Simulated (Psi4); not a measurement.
# C6H15B (triethylborane), step by step

Wanted: a series of 16 runs (B3LYP-D3(BJ)/def2-SVP, UB3LYP-D3(BJ)/def2-SVP) of C6H15B and its partners. 

Program for the calculation: Psi4 1.11.

### 1 The structure to begin with

C6H15B has 22 atoms, charge 0, and is taken as a singlet. As SMILES, `CCB(CC)CC`. The shape is that of a PBE0-D4/def2-TZVP (4 decimals) optimisation.

Some bond lengths: C1–C2 1.524 Å, C2–B3 1.572 Å, B3–C4 1.573 Å, C4–C5 1.522 Å, B3–C6 1.572 Å, C6–C7 1.538 Å, C1–H8 1.093 Å, C1–H9 1.093 Å, C1–H10 1.093 Å, C2–H11 1.106 Å, C2–H12 1.097 Å, C4–H13 1.104 Å, C4–H14 1.098 Å, C5–H15 1.093 Å, C5–H16 1.093 Å, C5–H17 1.093 Å. Some angles: C1–C2–B3 119.0°, C2–B3–C4 117.5°, C2–B3–C6 121.5°, C4–B3–C6 121.0°, B3–C4–C5 118.9°, B3–C6–C7 108.2°, C1–C2–H11 108.9°, C1–C2–H12 110.6°, B3–C2–H11 102.1°, B3–C2–H12 110.9°.

### 2 A single-point energy at B3LYP-D3(BJ)/def2-SVP (density fitting) (run 1)

Contents of c6h15b.sdf:

```

     RDKit          3D

 22 21  0  0  0  0  0  0  0  0999 V2000
   -0.8734   -2.1266   -1.4047 C   0  0  0  0  0  0  0  0  0  0  0  0
   -0.2604   -0.7490   -1.6247 C   0  0  0  0  0  0  0  0  0  0  0  0
    0.2128    0.0824   -0.3771 B   0  0  0  0  0  0  0  0  0  0  0  0
    0.2149    1.6504   -0.5074 C   0  0  0  0  0  0  0  0  0  0  0  0
    1.0186    2.4699    0.4927 C   0  0  0  0  0  0  0  0  0  0  0  0
    0.6234   -0.6179    0.9696 C   0  0  0  0  0  0  0  0  0  0  0  0
   -0.5929   -0.6003    1.9114 C   0  0  0  0  0  0  0  0  0  0  0  0
   -0.2328   -2.7607   -0.7872 H   0  0  0  0  0  0  0  0  0  0  0  0
   -1.8398   -2.0541   -0.8987 H   0  0  0  0  0  0  0  0  0  0  0  0
   -1.0422   -2.6531   -2.3474 H   0  0  0  0  0  0  0  0  0  0  0  0
    0.6781   -0.8614   -2.1983 H   0  0  0  0  0  0  0  0  0  0  0  0
   -0.8977   -0.1435   -2.2803 H   0  0  0  0  0  0  0  0  0  0  0  0
   -0.8522    1.9236   -0.4389 H   0  0  0  0  0  0  0  0  0  0  0  0
    0.4773    1.9284   -1.5368 H   0  0  0  0  0  0  0  0  0  0  0  0
    0.9051    3.5445    0.3278 H   0  0  0  0  0  0  0  0  0  0  0  0
    0.7114    2.2639    1.5212 H   0  0  0  0  0  0  0  0  0  0  0  0
    2.0860    2.2420    0.4261 H   0  0  0  0  0  0  0  0  0  0  0  0
    1.4509   -0.0944    1.4596 H   0  0  0  0  0  0  0  0  0  0  0  0
    0.9391   -1.6554    0.8231 H   0  0  0  0  0  0  0  0  0  0  0  0
   -1.4423   -1.1369    1.4807 H   0  0  0  0  0  0  0  0  0  0  0  0
   -0.3602   -1.0724    2.8688 H   0  0  0  0  0  0  0  0  0  0  0  0
   -0.9237    0.4207    2.1203 H   0  0  0  0  0  0  0  0  0  0  0  0
  2  1  1  0
  3  2  1  0
  4  3  1  0
  5  4  1  0
  6  3  1  0
  7  6  1  0
  8  1  1  0
  9  1  1  0
 10  1  1  0
 11  2  1  0
 12  2  1  0
 13  4  1  0
 14  4  1  0
 15  5  1  0
 16  5  1  0
 17  5  1  0
 18  6  1  0
 19  6  1  0
 20  7  1  0
 21  7  1  0
 22  7  1  0
M  END
$$$$
```

Contents of calc.py:

```python
import psi4
from rdkit import Chem

psi4.set_memory('1600 MB')
psi4.set_num_threads(1)
psi4.core.set_output_file('output.dat', False)

rd = Chem.SDMolSupplier('c6h15b.sdf', removeHs=False, sanitize=False)[0]
xyz = rd.GetConformer().GetPositions()
atoms = '\n'.join(f'{a.GetSymbol()} {x:.4f} {y:.4f} {z:.4f}' for a, (x, y, z) in zip(rd.GetAtoms(), xyz))
m = psi4.geometry('0 1\n' + atoms + '\nsymmetry c1')

psi4.set_options({
    'basis': 'def2-SVP',
})

E = psi4.energy('B3LYP-D3BJ2B', molecule=m)
print('E =', round(E, 9))
```

The run is started by

```console
$ python calc.py
```

output.dat:

```text
[...]
  Running in c1 symmetry.
[...]
  Nuclear repulsion =  300.234282605202623
[...]
  Multiplicity = 1
[...]
  Nalpha       = 28
  Nbeta        = 28
[...]
    Number of basis functions: 173
[...]
   @DF-RKS iter   1:  -261.52603825087903   -7.09197e-02   7.14104e-03 ADIIS/DIIS
[...]
   @DF-RKS iter   8:  -262.37903605307241   -2.16713e-07   5.57308e-07 DIIS
[...]
    Orbital Energies [Eh]
    ---------------------
    Doubly Occupied:
       1A    -10.180792     2A    -10.172015     3A    -10.170847
       4A    -10.156012     5A    -10.155718     6A    -10.152816
       7A     -6.732505     8A     -0.761104     9A     -0.736420
      10A     -0.733072    11A     -0.626061    12A     -0.601869
      13A     -0.589574    14A     -0.460120    15A     -0.453744
      16A     -0.436491    17A     -0.429305    18A     -0.407347
      19A     -0.402675    20A     -0.388077    21A     -0.365353
      22A     -0.357650    23A     -0.355478    24A     -0.341566
      25A     -0.341047    26A     -0.332797    27A     -0.281933
      28A     -0.279467
[...]
  @DF-RKS Final Energy:  -262.37903605307241
   => Energetics <=
    Nuclear Repulsion Energy =            300.2342826052026226
    One-Electron Energy =                -945.7778134315053649
    Two-Electron Energy =                 417.3889686633667679
    DFT Exchange-Correlation Energy =     -34.1941268085955130
    Empirical Dispersion Energy =          -0.0303470815409825
    VV10 Nonlocal Energy =                  0.0000000000000000
    Total Energy =                       -262.3790360530724115
[...]
 Multipole Moments:
 ------------------------------------------------------------------------------------
     Multipole            Electronic (a.u.)      Nuclear  (a.u.)        Total (a.u.)
 ------------------------------------------------------------------------------------
 L = 1.  Multiply by 2.5417464519 to convert [e a0] to [Debye]
 Dipole X            :          0.9786427           -0.9999901           -0.0213474
 Dipole Y            :          0.3362193           -0.3295955            0.0066237
 Dipole Z            :         -1.6322366            1.6092095           -0.0230271
 Magnitude           :                                                    0.0320910
[...]
```

The script printed:

```text
E = -262.379036053
```

It took 50 s on 1 thread of Intel Xeon Platinum 8259CL at 2.50GHz (Skylake/Cascade Lake), shared host; peak memory 1.3 GiB.

### 3 The distorted shape: a single-point energy at B3LYP-D3(BJ)/def2-SVP (density fitting) (run 2)

Contents of c6h15b.dat:

```
memory 1.6 GB

molecule molecule1 {
  0 1
  C
  C 1 r2
  B 2 r3 1 a3
  C 3 r4 2 a4 1 d4
  C 4 r5 3 a5 2 d5
  C 3 r6 2 a6 1 d6
  C 6 r7 3 a7 2 d7
  H 1 r8 2 a8 3 d8
  H 1 r9 8 a9 2 d9
  H 1 r10 8 a10 9 d10
  H 2 r11 1 a11 8 d11
  H 2 r12 11 a12 3 d12
  H 4 r13 5 a13 3 d13
  H 4 r14 13 a14 3 d14
  H 5 r15 4 a15 14 d15
  H 5 r16 15 a16 4 d16
  H 5 r17 16 a17 15 d17
  H 6 r18 3 a18 2 d18
  H 6 r19 18 a19 3 d19
  H 7 r20 6 a20 19 d20
  H 7 r21 20 a21 6 d21
  H 7 r22 21 a22 20 d22

  r2 = 1.523798
  r3 = 1.572106
  a3 = 118.98768
  r4 = 1.573373
  a4 = 117.50101
  d4 = -152.73286
  r5 = 1.522398
  a5 = 118.86998
  d5 = -162.77149
  r6 = 1.3367
  a6 = 121.51113
  d6 = 25.2417
  r7 = 1.538312
  a7 = 108.22487
  d7 = -96.41283
  r8 = 1.092604
  a8 = 111.74135
  d8 = -52.24437
  r9 = 1.093229
  a9 = 107.1695
  d9 = -122.11637
  r10 = 1.092919
  a10 = 107.36328
  d10 = -114.82052
  r11 = 1.105603
  a11 = 108.93656
  d11 = 64.10714
  r12 = 1.096698
  a12 = 103.84307
  d12 = 115.42529
  r13 = 1.103636
  a13 = 109.65901
  d13 = 119.22338
  r14 = 1.098059
  a14 = 103.0929
  d14 = 114.00479
  r15 = 1.093066
  a15 = 112.04352
  d15 = 54.94146
  r16 = 1.09303
  a16 = 107.33742
  d16 = -122.86277
  r17 = 1.093476
  a17 = 107.00255
  d17 = 114.89679
  r18 = 1.094914
  a18 = 111.56987
  d18 = 144.22779
  r19 = 1.094332
  a19 = 107.16826
  d19 = 123.57635
  r20 = 1.093127
  a20 = 111.56611
  d20 = -62.12013
  r21 = 1.092556
  a21 = 107.37727
  d21 = -122.20185
  r22 = 1.093401
  a22 = 107.48199
  d22 = 115.24589
  symmetry c1
}

set basis def2-SVP
set reference rks

result, w = energy('b3lyp-d3bj', return_wfn=True)
```

The run is started by

```console
$ psi4 c6h15b.dat c6h15b.out -n 1
```

c6h15b.out:

```text
[...]
  Running in c1 symmetry.
[...]
  Nuclear repulsion =  307.403472937015408
[...]
  Multiplicity = 1
[...]
  Nalpha       = 28
  Nbeta        = 28
[...]
    Number of basis functions: 173
[...]
   @DF-RKS iter   1:  -261.42883747126160    2.63523e-01   7.36816e-03 DIIS/ADIIS
[...]
   @DF-RKS iter   8:  -262.33991176536915   -1.97705e-07   4.48976e-07 DIIS
[...]
    Orbital Energies [Eh]
    ---------------------
    Doubly Occupied:
       1A    -10.191227     2A    -10.170415     3A    -10.169413
       4A    -10.149354     5A    -10.148710     6A    -10.136136
       7A     -6.701948     8A     -0.777640     9A     -0.734403
      10A     -0.732958    11A     -0.631418    12A     -0.611615
      13A     -0.586361    14A     -0.469337    15A     -0.467053
      16A     -0.434891    17A     -0.427713    18A     -0.409291
      19A     -0.398395    20A     -0.384595    21A     -0.377676
      22A     -0.362473    23A     -0.354703    24A     -0.347970
      25A     -0.337403    26A     -0.330112    27A     -0.288491
      28A     -0.269361
[...]
  @DF-RKS Final Energy:  -262.33991176536915
   => Energetics <=
    Nuclear Repulsion Energy =            307.4034729370154082
    One-Electron Energy =                -959.9779024226506863
    Two-Electron Energy =                 424.5467232196555756
    DFT Exchange-Correlation Energy =     -34.2806272992909911
    Empirical Dispersion Energy =          -0.0315782000984691
    VV10 Nonlocal Energy =                  0.0000000000000000
    Total Energy =                       -262.3399117653691519
[...]
 Multipole Moments:
 ------------------------------------------------------------------------------------
     Multipole            Electronic (a.u.)      Nuclear  (a.u.)        Total (a.u.)
 ------------------------------------------------------------------------------------
 L = 1.  Multiply by 2.5417464519 to convert [e a0] to [Debye]
 Dipole X            :          0.9565698           -0.9493075            0.0072624
 Dipole Y            :          1.1152782           -1.2749259           -0.1596477
 Dipole Z            :          0.7564492           -0.8524480           -0.0959987
 Magnitude           :                                                    0.1864293
[...]
```

Wall time 45 s (1 thread of Intel Xeon Platinum 8259CL at 2.50GHz (Skylake/Cascade Lake), shared host); peak memory 1.3 GiB.

Runs 3 to 13 aren't shown in full; the table further down has their settings and results.

### 4 C2H5: a structure relaxation at UB3LYP-D3(BJ)/def2-SVP (density fitting) (run 14)

Contents of input.inp:

```
memory 1600 MB

molecule system {
  0 2
  C
  C 1 r2
  H 1 r3 2 a3
  H 1 r4 3 a4 2 d4
  H 2 r5 1 a5 4 d5
  H 2 r6 5 a6 1 d6
  H 2 r7 6 a7 5 d7

  r2 = 1.538312
  r3 = 1.094914
  a3 = 108.54818
  r4 = 1.094332
  a4 = 107.16826
  d4 = -117.25606
  r5 = 1.093127
  a5 = 111.56611
  d5 = -62.12013
  r6 = 1.092556
  a6 = 107.37727
  d6 = -122.20185
  r7 = 1.093401
  a7 = 107.48199
  d7 = 115.24589
  symmetry c1
}

set basis def2-SVP
set reference uks
set geom_maxiter 50

opt('b3lyp-d3(bj)')
print_variables()
```

The run is started by

```console
$ psi4 input.inp input.out -n 1
```

input.out:

```text
[...]
  Running in c1 symmetry.
[...]
  Nuclear repulsion =   36.588617534437795
[...]
  Multiplicity = 2
[...]
  Nalpha       = 9
  Nbeta        = 8
[...]
    Number of basis functions: 53
[...]
   @DF-UKS iter   1:   -78.87167569166070   -3.22595e-01   1.16501e-02 DIIS/ADIIS
[...]
   @DF-UKS iter   7:   -79.10552811909169   -4.12115e-13   7.37460e-09 DIIS
[...]
   @S^2 Observed:                7.538702745E-01
[...]
  @DF-UKS Final Energy:   -79.10552811909169
   => Energetics <=
    Nuclear Repulsion Energy =             36.7702333475952159
    One-Electron Energy =                -177.5976490027626085
    Two-Electron Energy =                  71.9632600040758064
    DFT Exchange-Correlation Energy =     -10.2367491670863302
    Empirical Dispersion Energy =          -0.0046233009137808
    VV10 Nonlocal Energy =                  0.0000000000000000
    Total Energy =                        -79.1055281190916872
[...]
 Multipole Moments:
 ------------------------------------------------------------------------------------
     Multipole            Electronic (a.u.)      Nuclear  (a.u.)        Total (a.u.)
 ------------------------------------------------------------------------------------
 L = 1.  Multiply by 2.5417464519 to convert [e a0] to [Debye]
 Dipole X            :         -0.0960573            0.1497289            0.0536716
 Dipole Y            :         -0.0081147            0.0126542            0.0045395
 Dipole Z            :         -0.5664391            0.6702025            0.1037633
 Magnitude           :                                                    0.1169106
[...]
  -Total Gradient:
     Atom            X                  Y                   Z
    ------   -----------------  -----------------  -----------------
       1       -0.000012057052    -0.000001014502    -0.000018874128
       2        0.000005136023     0.000001043200    -0.000000055984
       3        0.000003097562     0.000001987800     0.000012050802
       4        0.000003669284    -0.000001417897     0.000011968162
       5       -0.000001296798     0.000000295806    -0.000002420647
       6        0.000001931793    -0.000000134284    -0.000003372769
       7       -0.000001075349    -0.000000814744    -0.000002799905
[...]
```

The script printed:

```text
Optimizer: Optimization complete!
```

Run time: 85 s. Hardware: 1 thread of Intel Xeon Platinum 8259CL at 2.50GHz (Skylake/Cascade Lake), shared host; peak memory 0.49 GiB.

Steps, from the record of the run:

```
step  energy from the first frame kept (eV)  largest force (eV/Å)
   0                                 0.0000                2.8892
   1                                -0.3079                1.0267
   2                                -0.3724                0.5093
   3                                -0.3923                0.2712
   4                                -0.3987                0.1619
   5                                -0.4012                0.1021
   6                                -0.4025                0.0535
   7                                -0.4028                0.0170
   8                                -0.4029                0.0062
   9                                -0.4029                0.0012
```

After the run. Bond lengths: C1–C2 1.487 Å, C1–H3 1.093 Å, C1–H4 1.093 Å, C2–H5 1.103 Å, C2–H6 1.112 Å, C2–H7 1.103 Å. Angles: C1–C2–H5 112.1°, C1–C2–H6 112.0°, C1–C2–H7 112.1°, C2–C1–H3 120.9°, C2–C1–H4 120.9°, H5–C2–H6 106.1°, H5–C2–H7 108.1°, H6–C2–H7 106.1°, H3–C1–H4 117.5°.

Run 15 isn't shown in full; the table further down has it.

[end of part 1 of 2]
